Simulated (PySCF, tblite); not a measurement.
# CHAsNO+: diradical character, part 2 of 4

tblite 0.8.0 and PySCF 2.14.0. Atoms count from 0.

## (8) Diradical character: M06-2X/def2-SVP, geometry of multiplicity 3

Job settings and geometry (Å):

```
{"job": {"kind": "bs", "xc": "M06-2X", "basis": "def2-SVP", "rks": true, "grid": 2}, "charge": 1, "high_spin_multiplicity": 3}
As     1.485101    -0.722128    -0.135537
N     -0.092918     0.036012     0.021754
C     -1.309873     0.118133    -0.117952
O     -2.445008     0.244848    -0.222615
H      2.380042     0.328841     0.548878
```

Method: M06-2X/def2-SVP high-spin, broken-symmetry and restricted single points, gas phase.

The log of the run:

```text
high-spin state, multiplicity 3
final grid: 51856 points
cycle   1  E = -2403.7109163504  dE = -1.525e-02  |g| = 7.509e-02  |ddm| = 2.642e-01
cycle   2  E = -2403.7098968136  dE =  1.020e-03  |g| = 9.639e-02  |ddm| = 1.118e-01
cycle   3  E = -2403.7133425037  dE = -3.446e-03  |g| = 1.929e-02  |ddm| = 6.542e-02
cycle   4  E = -2403.7135023440  dE = -1.598e-04  |g| = 8.341e-03  |ddm| = 1.822e-02
cycle   5  E = -2403.7135500931  dE = -4.775e-05  |g| = 3.119e-03  |ddm| = 1.005e-02
cycle   6  E = -2403.7135586139  dE = -8.521e-06  |g| = 1.236e-03  |ddm| = 4.204e-03
cycle   7  E = -2403.7135617375  dE = -3.124e-06  |g| = 9.322e-04  |ddm| = 3.683e-03
cycle   8  E = -2403.7135627817  dE = -1.044e-06  |g| = 3.386e-04  |ddm| = 1.831e-03
cycle   9  E = -2403.7135630518  dE = -2.701e-07  |g| = 1.357e-04  |ddm| = 1.142e-03
cycle  10  E = -2403.7135631066  dE = -5.476e-08  |g| = 6.328e-05  |ddm| = 5.715e-04
cycle  11  E = -2403.7135631178  dE = -1.119e-08  |g| = 1.674e-05  |ddm| = 2.911e-04
cycle  12  E = -2403.7135631185  dE = -7.085e-10  |g| = 6.395e-06  |ddm| = 6.202e-05
converged SCF energy = -2403.7135631185

broken-symmetry state, M_S = 0, start: spins of the second site flipped
final grid: 51856 points
cycle   1  E = -2403.7388229732  dE = -4.456e-02  |g| = 6.385e-02  |ddm| = 4.440e-01
cycle   2  E = -2403.7520949551  dE = -1.327e-02  |g| = 5.115e-02  |ddm| = 2.394e-01
cycle   3  E = -2403.7563795415  dE = -4.285e-03  |g| = 3.027e-02  |ddm| = 9.912e-02
cycle   4  E = -2403.7615643227  dE = -5.185e-03  |g| = 1.923e-02  |ddm| = 1.769e-01
cycle   5  E = -2403.7632615810  dE = -1.697e-03  |g| = 1.506e-02  |ddm| = 9.155e-02
cycle   6  E = -2403.7646438821  dE = -1.382e-03  |g| = 1.076e-02  |ddm| = 1.076e-01
cycle   7  E = -2403.7653432987  dE = -6.994e-04  |g| = 6.989e-03  |ddm| = 8.326e-02
cycle   8  E = -2403.7657769778  dE = -4.337e-04  |g| = 4.204e-03  |ddm| = 8.358e-02
cycle   9  E = -2403.7659351567  dE = -1.582e-04  |g| = 2.039e-03  |ddm| = 5.434e-02
cycle  10  E = -2403.7659856933  dE = -5.054e-05  |g| = 9.757e-04  |ddm| = 4.142e-02
cycle  11  E = -2403.7659900839  dE = -4.391e-06  |g| = 2.600e-04  |ddm| = 1.248e-02
cycle  12  E = -2403.7659902891  dE = -2.052e-07  |g| = 7.551e-05  |ddm| = 3.033e-03
cycle  13  E = -2403.7659902959  dE = -6.850e-09  |g| = 3.644e-05  |ddm| = 3.068e-04
converged SCF energy = -2403.7659902959

<S^2> high spin = 2.0119, broken symmetry = 0.0000
E(HS) - E(BS) = 11506.44 cm-1
J_noodleman = -11506.44 cm-1
J_unprojected = -5753.22 cm-1
J_yamaguchi = -5719.19 cm-1

restricted closed-shell singlet
final grid: 51856 points
cycle   1  E = -2403.7564127797  dE = -2.829e-03  |g| = 1.994e-01  |ddm| = 3.807e-01
cycle   2  E = -2403.7522821769  dE =  4.131e-03  |g| = 2.456e-01  |ddm| = 3.692e-01
cycle   3  E = -2403.7657363783  dE = -1.345e-02  |g| = 3.067e-02  |ddm| = 1.917e-01
cycle   4  E = -2403.7659545312  dE = -2.182e-04  |g| = 9.410e-03  |ddm| = 2.791e-02
cycle   5  E = -2403.7659792393  dE = -2.471e-05  |g| = 4.968e-03  |ddm| = 1.024e-02
cycle   6  E = -2403.7659889789  dE = -9.740e-06  |g| = 1.621e-03  |ddm| = 7.095e-03
cycle   7  E = -2403.7659902644  dE = -1.286e-06  |g| = 2.573e-04  |ddm| = 3.253e-03
cycle   8  E = -2403.7659903008  dE = -3.641e-08  |g| = 8.417e-05  |ddm| = 5.627e-04
cycle   9  E = -2403.7659903032  dE = -2.380e-09  |g| = 1.772e-05  |ddm| = 1.594e-04
converged SCF energy = -2403.7659903032
```

It took 20 s on 1 thread of Arm Neoverse N1, shared host; peak memory 0.37 GiB.

The broken-symmetry state collapsed to a closed shell, so its J has no meaning.

In short:

| quantity | value |
| --- | --- |
| closed shell less high spin | -32.9 kcal/mol |

## (9) Diradical character: TPSS/def2-SVP, geometry of multiplicity 3

Job settings and geometry (Å):

```
{"job": {"kind": "bs", "xc": "TPSS", "basis": "def2-SVP", "rks": true, "grid": 2}, "charge": 1, "high_spin_multiplicity": 3}
As     1.485101    -0.722128    -0.135537
N     -0.092918     0.036012     0.021754
C     -1.309873     0.118133    -0.117952
O     -2.445008     0.244848    -0.222615
H      2.380042     0.328841     0.548878
```

Level: TPSS/def2-SVP high-spin, broken-symmetry and restricted single points, gas phase.

The log of the run:

```text
high-spin state, multiplicity 3
final grid: 51856 points
cycle   1  E = -2403.7302338297  dE = -1.694e-02  |g| = 2.695e-01  |ddm| = 6.313e-01
cycle   2  E = -2403.5703273399  dE =  1.599e-01  |g| = 6.385e-01  |ddm| = 7.586e-01
cycle   3  E = -2403.7591284982  dE = -1.888e-01  |g| = 9.463e-02  |ddm| = 5.860e-01
cycle   4  E = -2403.7605088336  dE = -1.380e-03  |g| = 4.993e-02  |ddm| = 1.081e-01
cycle   5  E = -2403.7617834618  dE = -1.275e-03  |g| = 1.958e-02  |ddm| = 5.952e-02
cycle   6  E = -2403.7618577283  dE = -7.427e-05  |g| = 1.081e-02  |ddm| = 2.268e-02
cycle   7  E = -2403.7619503437  dE = -9.262e-05  |g| = 1.989e-03  |ddm| = 1.473e-02
cycle   8  E = -2403.7619524284  dE = -2.085e-06  |g| = 5.908e-04  |ddm| = 2.597e-03
cycle   9  E = -2403.7619526880  dE = -2.595e-07  |g| = 1.527e-04  |ddm| = 8.413e-04
cycle  10  E = -2403.7619527013  dE = -1.336e-08  |g| = 7.122e-05  |ddm| = 2.156e-04
cycle  11  E = -2403.7619527041  dE = -2.782e-09  |g| = 3.073e-05  |ddm| = 1.014e-04
converged SCF energy = -2403.7619527041

broken-symmetry state, M_S = 0, start: spins of the second site flipped
final grid: 51856 points
cycle   1  E = -2403.8024587100  dE = -5.153e-02  |g| = 1.246e-01  |ddm| = 1.190e+00
cycle   2  E = -2403.7006499678  dE =  1.018e-01  |g| = 4.239e-01  |ddm| = 5.660e-01
cycle   3  E = -2403.8138591359  dE = -1.132e-01  |g| = 3.458e-02  |ddm| = 4.490e-01
cycle   4  E = -2403.8139183951  dE = -5.926e-05  |g| = 4.349e-02  |ddm| = 6.426e-02
cycle   5  E = -2403.8145964867  dE = -6.781e-04  |g| = 1.500e-02  |ddm| = 3.509e-02
cycle   6  E = -2403.8147280128  dE = -1.315e-04  |g| = 4.816e-03  |ddm| = 1.885e-02
cycle   7  E = -2403.8147468000  dE = -1.879e-05  |g| = 2.528e-03  |ddm| = 8.706e-03
cycle   8  E = -2403.8147539937  dE = -7.194e-06  |g| = 1.265e-03  |ddm| = 5.486e-03
cycle   9  E = -2403.8147563658  dE = -2.372e-06  |g| = 3.750e-04  |ddm| = 4.009e-03
cycle  10  E = -2403.8147565641  dE = -1.983e-07  |g| = 1.631e-04  |ddm| = 1.165e-03
cycle  11  E = -2403.8147565950  dE = -3.093e-08  |g| = 3.300e-05  |ddm| = 3.793e-04
cycle  12  E = -2403.8147565959  dE = -8.927e-10  |g| = 3.490e-05  |ddm| = 9.910e-05
converged SCF energy = -2403.8147565959

<S^2> high spin = 2.0051, broken symmetry = 0.0000
E(HS) - E(BS) = 11589.11 cm-1
J_noodleman = -11589.11 cm-1
J_unprojected = -5794.56 cm-1
J_yamaguchi = -5779.74 cm-1

restricted closed-shell singlet
final grid: 51856 points
cycle   1  E = -2403.5440545850  dE =  2.497e-01  |g| = 9.090e-01  |ddm| = 1.187e+00
cycle   2  E = -2401.6948975415  dE =  1.849e+00  |g| = 2.387e+00  |ddm| = 3.306e+00
cycle   3  E = -2403.7494920800  dE = -2.055e+00  |g| = 5.148e-01  |ddm| = 2.748e+00
cycle   4  E = -2403.7686223982  dE = -1.913e-02  |g| = 3.998e-01  |ddm| = 5.529e-01
cycle   5  E = -2403.8099267161  dE = -4.130e-02  |g| = 1.454e-01  |ddm| = 3.966e-01
cycle   6  E = -2403.8144089953  dE = -4.482e-03  |g| = 4.158e-02  |ddm| = 1.204e-01
cycle   7  E = -2403.8147334513  dE = -3.245e-04  |g| = 9.137e-03  |ddm| = 3.626e-02
cycle   8  E = -2403.8147554786  dE = -2.203e-05  |g| = 2.494e-03  |ddm| = 1.356e-02
cycle   9  E = -2403.8147564950  dE = -1.016e-06  |g| = 5.203e-04  |ddm| = 2.503e-03
cycle  10  E = -2403.8147565958  dE = -1.008e-07  |g| = 5.529e-05  |ddm| = 6.557e-04
cycle  11  E = -2403.8147565967  dE = -8.963e-10  |g| = 1.574e-05  |ddm| = 9.147e-05
converged SCF energy = -2403.8147565967
```

Run time: 25 s. Hardware: 1 thread of Arm Neoverse N1, shared host; peak memory 0.37 GiB.

The broken-symmetry state collapsed to a closed shell, so its J has no meaning.

From this job:

| quantity | value |
| --- | --- |
| closed shell less high spin | -33.1 kcal/mol |

## (10) Diradical character: HF/LANL2DZ, geometry of multiplicity 3

Job settings and geometry (Å):

```
{"job": {"kind": "bs", "xc": "HF", "basis": "LANL2DZ", "rks": true, "grid": 1, "x2c": false}, "charge": 1, "high_spin_multiplicity": 3}
As     1.485101    -0.722128    -0.135537
N     -0.092918     0.036012     0.021754
C     -1.309873     0.118133    -0.117952
O     -2.445008     0.244848    -0.222615
H      2.380042     0.328841     0.548878
```

Method: HF/LANL2DZ high-spin, broken-symmetry and restricted single points, gas phase.

The log of the run:

```text
high-spin state, multiplicity 3
final grid: 25288 points
cycle   1  E = -172.9654714783  dE = -1.045e+01  |g| = 6.450e-01  |ddm| = 2.674e+00
cycle   2  E = -173.1368980701  dE = -1.714e-01  |g| = 5.489e-01  |ddm| = 1.451e+00
cycle   3  E = -173.2657895200  dE = -1.289e-01  |g| = 1.223e-01  |ddm| = 4.802e-01
cycle   4  E = -173.2739532429  dE = -8.164e-03  |g| = 3.267e-02  |ddm| = 1.389e-01
cycle   5  E = -173.2750460462  dE = -1.093e-03  |g| = 1.742e-02  |ddm| = 5.004e-02
cycle   6  E = -173.2755721101  dE = -5.261e-04  |g| = 1.127e-02  |ddm| = 3.202e-02
cycle   7  E = -173.2759463702  dE = -3.743e-04  |g| = 9.506e-03  |ddm| = 2.710e-02
cycle   8  E = -173.2765148254  dE = -5.685e-04  |g| = 7.542e-03  |ddm| = 4.986e-02
cycle   9  E = -173.2771573740  dE = -6.425e-04  |g| = 6.407e-03  |ddm| = 7.003e-02
cycle  10  E = -173.2777859633  dE = -6.286e-04  |g| = 5.462e-03  |ddm| = 8.112e-02
cycle  11  E = -173.2787099626  dE = -9.240e-04  |g| = 4.702e-03  |ddm| = 1.399e-01
cycle  12  E = -173.2790057968  dE = -2.958e-04  |g| = 4.255e-03  |ddm| = 5.057e-02
cycle  13  E = -173.2796050908  dE = -5.993e-04  |g| = 2.794e-03  |ddm| = 1.302e-01
cycle  14  E = -173.2797538982  dE = -1.488e-04  |g| = 1.378e-03  |ddm| = 6.186e-02
cycle  15  E = -173.2797654417  dE = -1.154e-05  |g| = 1.296e-03  |ddm| = 1.192e-02
cycle  16  E = -173.2797539548  dE =  1.149e-05  |g| = 2.830e-03  |ddm| = 5.089e-02
cycle  17  E = -173.2797794965  dE = -2.554e-05  |g| = 2.601e-04  |ddm| = 2.744e-02
cycle  18  E = -173.2797796808  dE = -1.843e-07  |g| = 1.037e-04  |ddm| = 1.456e-03
cycle  19  E = -173.2797796692  dE =  1.158e-08  |g| = 9.515e-05  |ddm| = 9.532e-04
cycle  20  E = -173.2797797088  dE = -3.963e-08  |g| = 3.046e-05  |ddm| = 1.531e-03
cycle  21  E = -173.2797797131  dE = -4.270e-09  |g| = 1.016e-05  |ddm| = 2.257e-04
converged SCF energy = -173.2797797131

broken-symmetry state, M_S = 0, start: spins of the second site flipped
final grid: 25288 points
cycle   1  E = -173.2635321002  dE = -1.564e-02  |g| = 5.682e-02  |ddm| = 2.438e-01
cycle   2  E = -173.2687294246  dE = -5.197e-03  |g| = 3.891e-02  |ddm| = 1.127e-01
cycle   3  E = -173.2717842009  dE = -3.055e-03  |g| = 3.034e-02  |ddm| = 9.232e-02
cycle   4  E = -173.2739526718  dE = -2.168e-03  |g| = 1.662e-02  |ddm| = 9.061e-02
cycle   5  E = -173.2752145436  dE = -1.262e-03  |g| = 1.156e-02  |ddm| = 6.712e-02
cycle   6  E = -173.2760478256  dE = -8.333e-04  |g| = 8.743e-03  |ddm| = 6.044e-02
cycle   7  E = -173.2766366409  dE = -5.888e-04  |g| = 3.674e-03  |ddm| = 7.624e-02
cycle   8  E = -173.2767019763  dE = -6.534e-05  |g| = 2.285e-03  |ddm| = 1.929e-02
cycle   9  E = -173.2767255192  dE = -2.354e-05  |g| = 1.094e-03  |ddm| = 1.343e-02
cycle  10  E = -173.2767310127  dE = -5.493e-06  |g| = 4.994e-04  |ddm| = 7.080e-03
cycle  11  E = -173.2767323046  dE = -1.292e-06  |g| = 3.931e-04  |ddm| = 2.305e-03
cycle  12  E = -173.2767331933  dE = -8.887e-07  |g| = 3.977e-04  |ddm| = 1.723e-03
cycle  13  E = -173.2767330231  dE =  1.702e-07  |g| = 3.970e-04  |ddm| = 3.012e-04
cycle  14  E = -173.2767321315  dE =  8.916e-07  |g| = 3.626e-04  |ddm| = 1.617e-03
cycle  15  E = -173.2767293918  dE =  2.740e-06  |g| = 2.209e-04  |ddm| = 7.051e-03
cycle  16  E = -173.2767286792  dE =  7.127e-07  |g| = 1.409e-04  |ddm| = 4.363e-03
cycle  17  E = -173.2767286334  dE =  4.575e-08  |g| = 7.825e-05  |ddm| = 1.896e-03
cycle  18  E = -173.2767286504  dE = -1.698e-08  |g| = 3.582e-05  |ddm| = 7.067e-04
cycle  19  E = -173.2767286560  dE = -5.600e-09  |g| = 1.702e-05  |ddm| = 2.604e-04
converged SCF energy = -173.2767286560

<S^2> high spin = 2.1303, broken symmetry = 1.2011
E(HS) - E(BS) = -669.63 cm-1
J_noodleman = 669.63 cm-1
J_unprojected = 334.81 cm-1
J_yamaguchi = 720.63 cm-1

restricted closed-shell singlet
final grid: 25288 points
cycle   1  E = -173.3010560500  dE = -4.347e-02  |g| = 2.297e-01  |ddm| = 7.320e-01
cycle   2  E = -173.3099584912  dE = -8.902e-03  |g| = 1.443e-01  |ddm| = 3.423e-01
cycle   3  E = -173.3150820936  dE = -5.124e-03  |g| = 2.289e-02  |ddm| = 1.211e-01
cycle   4  E = -173.3154502907  dE = -3.682e-04  |g| = 1.448e-02  |ddm| = 3.584e-02
cycle   5  E = -173.3156560425  dE = -2.058e-04  |g| = 7.532e-03  |ddm| = 3.659e-02
cycle   6  E = -173.3157096626  dE = -5.362e-05  |g| = 2.724e-03  |ddm| = 2.108e-02
cycle   7  E = -173.3157186069  dE = -8.944e-06  |g| = 4.952e-04  |ddm| = 1.085e-02
cycle   8  E = -173.3157189112  dE = -3.043e-07  |g| = 1.239e-04  |ddm| = 2.098e-03
cycle   9  E = -173.3157189279  dE = -1.672e-08  |g| = 4.492e-05  |ddm| = 3.737e-04
cycle  10  E = -173.3157189299  dE = -1.964e-09  |g| = 9.067e-06  |ddm| = 1.347e-04
converged SCF energy = -173.3157189299
```

It took 1.5 s on 1 thread of Arm Neoverse N1, shared host; peak memory 0.37 GiB.

J and the spin gap of this run are not to be taken as properties: a closed-shell solution lies below the broken-symmetry one.

In short:

| quantity | value |
| --- | --- |
| closed shell less high spin | -22.6 kcal/mol |

## (11) Diradical character: CASSCF and SC-NEVPT2/def2-SVP (2,2), geometry of multiplicity 3

Job settings and geometry (Å):

```
{"job": {"kind": "cas", "basis": "def2-SVP", "active": "natural", "max": 4, "thr": 0.02}, "charge": 1, "high_spin_multiplicity": 3}
As     1.485101    -0.722128    -0.135537
N     -0.092918     0.036012     0.021754
C     -1.309873     0.118133    -0.117952
O     -2.445008     0.244848    -0.222615
H      2.380042     0.328841     0.548878
```

Method: CASSCF and SC-NEVPT2/def2-SVP spin states, gas phase.

The log of the run:

```text
start orbitals: natural orbitals of the high-spin HF determinant (converged)
active space: 2 electrons in 2 orbitals, 26 closed; orbitals optimised for multiplicities 3 1
macro   0  E = -2401.2104151243  dE =  0.000e+00  |g| = 1.652e-01
macro   1  E = -2401.2145126653  dE = -4.098e-03  |g| = 8.442e-02
macro   2  E = -2401.2163765393  dE = -1.864e-03  |g| = 4.883e-02
macro   3  E = -2401.2170516733  dE = -6.751e-04  |g| = 3.129e-02
macro   4  E = -2401.2172501166  dE = -1.984e-04  |g| = 1.831e-02
macro   5  E = -2401.2173046980  dE = -5.458e-05  |g| = 9.160e-03
macro   6  E = -2401.2173172349  dE = -1.254e-05  |g| = 3.650e-03
macro   7  E = -2401.2173196037  dE = -2.369e-06  |g| = 1.441e-03
macro   8  E = -2401.2173201227  dE = -5.189e-07  |g| = 7.723e-04
macro   9  E = -2401.2173202023  dE = -7.969e-08  |g| = 3.426e-04
macro  10  E = -2401.2173202171  dE = -1.471e-08  |g| = 1.309e-04
CASSCF converged, mean energy = -2401.2173202171
2S+1 = 3  root 0  E(CAS) = -2401.18795954  E(NEVPT2) = -2401.84868213  occupations 1.000 1.000
2S+1 = 1  root 0  E(CAS) = -2401.24668090  E(NEVPT2) = -2401.91001874  occupations 1.953 0.047
2S+1 = 1  root 1  E(CAS) = -2401.10340330  E(NEVPT2) = -2401.80817095  occupations 1.000 1.000
2S+1 = 1  root 2  E(CAS) = -2400.96748682  E(NEVPT2) = -2401.67231422  occupations 1.953 0.047
D(spin-spin) = -0.2018 cm-1, E/D = 0.327
D(spin-orbit) = -9.0523 cm-1, D(total) = -8.8541 cm-1, E/D = 0.008
```

Run time: 4.2 s. Hardware: 1 thread of Arm Neoverse N1, shared host; peak memory 0.37 GiB.

From this job:

| quantity | value |
| --- | --- |
| low less high spin (NEVPT2) | -38.5 kcal/mol |
| diradical index y0 | 0.05 |
| zero-field D | -8.854 cm⁻¹ |

[end of part 2 of 4]
